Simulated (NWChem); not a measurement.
# S2O (Disulfur monoxide): B3LYP/def2-TZVP

Aim: the electronic atomisation energy of S2O (Disulfur monoxide) at B3LYP/def2-TZVP, from 3 runs. 

The results are computed with NWChem 7.3.0.

## (1) The structure to begin with

The species is S2O (3 atoms), meant as a singlet with charge 0. SMILES: `O=S=S`. Geometry: relaxed at PBE0-D4/def2-TZVP.

Bond lengths: O1–S2 1.453 Å, S2–S3 1.880 Å. Angles: O1–S2–S3 117.8°.

## (2) A single-point energy at B3LYP/def2-TZVP

Input file input.nw:

```
start input
title "OS2 energy"
memory 2200 mb

geometry units angstrom noautosym nocenter noautoz
O      0.451630     1.204020     0.493170
S      0.529120    -0.205510     0.148940
S     -0.980740    -0.998510    -0.642110
end

basis spherical bse
* library def2-TZVP
end

dft
xc b3lyp
mult 1
grid huge
convergence energy 1e-08
iterations 100
mulliken
print low
end

task dft
```

Started as:

```console
nwchem input.nw > input.out
```

The program printed:

```text
[...]
 d= 0,ls=0.0,diis     1   -871.5614294301 -1.01D+03  1.32D-02  1.58D+00     5.4
[...]
 d= 0,ls=0.0,diis    12   -871.6776587663 -1.24D-10  2.95D-07  2.76D-09    56.1
         Total DFT energy =     -871.677658766314
      One electron energy =    -1485.917356796071
           Coulomb energy =      531.916400853306
    Exchange-Corr. energy =      -60.018437374919
 Nuclear repulsion energy =      142.341734551369
[...]
      Total Density - Mulliken Population Analysis
     ---------------------------------------------
    Atom       Charge   Shell Charges
 -----------   ------   -------------------------------------------------------
    1 O    8     8.35   0.79  1.18  0.62  0.92  0.34  1.86  1.81  0.78  0.00  0.03  0.00
    2 S   16    15.54   2.01  0.47  1.48  1.16  0.70  4.18  1.67  0.90  1.86  0.56  0.19  0.33  0.04
    3 S   16    16.12   2.01  0.47  1.49  1.15  0.78  4.18  1.66  0.94  2.24  1.09  0.03  0.06  0.01
[...]
```

Wall time 57 s (1 thread of Intel Xeon Platinum 8259CL at 2.50GHz (Skylake/Cascade Lake), shared host); peak memory 0.14 GiB.

## (3) The O atom, same level

Input file calc.nw:

```
echo
start calc
memory 2200 mb
charge 0

geometry units au noautosym nocenter noautoz
  O   0.00000000  0.00000000  0.00000000
end

basis "ao basis" spherical bse
  * library def2-TZVP
end

dft
  xc b3lyp
  mult 3
  grid huge
  convergence energy 1e-08
  iterations 100
  mulliken
  noprint "final vectors analysis"
end

task dft
```

Started as:

```console
nwchem calc.nw > calc.out
```

The program printed:

```text
[...]
          Wavefunction type:  spin polarized.
          No. of atoms     :     1
          No. of electrons :     8
[...]
          Charge           :     0
          Spin multiplicity:     3
[...]
          AO basis - number of functions:    31
[...]
              XC Information
              --------------
                         B3LYP Method XC Potential
                     Hartree-Fock (Exact) Exchange  0.200
                        Slater Exchange Functional  0.800 local
                    Becke 1988 Exchange Functional  0.720 non-local
              Lee-Yang-Parr Correlation Functional  0.810
                  VWN I RPA Correlation Functional  0.190 local
[...]
 d= 0,ls=0.0,diis     1    -75.0675177880 -7.51D+01  6.72D-03  1.47D-01     0.7
[...]
 d= 0,ls=0.0,diis     7    -75.0962757738 -1.25D-09  1.36D-07  1.34D-10     3.9
[...]
         Total DFT energy =      -75.096275773834
      One electron energy =     -103.243411253967
           Coulomb energy =       36.625721664849
    Exchange-Corr. energy =       -8.478586184716
 Nuclear repulsion energy =        0.000000000000
[...]
      Total Density - Mulliken Population Analysis
     ---------------------------------------------
    Atom       Charge   Shell Charges
 -----------   ------   -------------------------------------------------------
    1 O    8     8.00   0.80  1.18  0.66  0.98  0.39  1.73  1.53  0.74  0.00  0.00  0.00
     --------------------------------------------
      Spin Density - Mulliken Population Analysis
     --------------------------------------------
    Atom       Charge   Shell Charges
 -----------   ------   -------------------------------------------------------
    1 O    8     2.00  -0.00 -0.00  0.03  0.02 -0.05  0.92  0.80  0.29  0.00  0.00  0.00
[...]
      <S2> =      2.0034 (Exact =     2.0000)
[...]
```

Run time: 4.5 s. Hardware: 1 thread of Intel Xeon Platinum 8259CL at 2.50GHz (Skylake/Cascade Lake), shared host; peak memory 0.11 GiB.

## (4) The S atom

Input file work.nw:

```
start work
title "S B3LYP"
memory total 2200 mb

geometry units angstroms noautosym nocenter noautoz
   S        0.000000       0.000000       0.000000
end

basis spherical bse
   * library def2-TZVP
end

dft
   xc b3lyp
   mult 3
   grid huge
   convergence energy 1e-08
   maxiter 100
   mulliken
   noprint "final vectors analysis"
end

task dft energy
```

Run the same way, it converges to -398.13237 Eh (log not shown).

## (5) Summary of results

Level: B3LYP/def2-TZVP.

| quantity | value |
| --- | --- |
| molecule: total energy | -871.67766 Eh |
| O atom: total energy | -75.09628 Eh |
| O atom: ⟨S²⟩ | 2.003 |
| S atom: total energy | -398.13237 Eh |
| S atom: ⟨S²⟩ | 2.004 |
| electronic atomisation energy | 8.616 eV |

**Reading.** Taking the molecule apart into free atoms costs 8.62 eV (831 kJ/mol), before zero-point energy and without spin-orbit coupling.
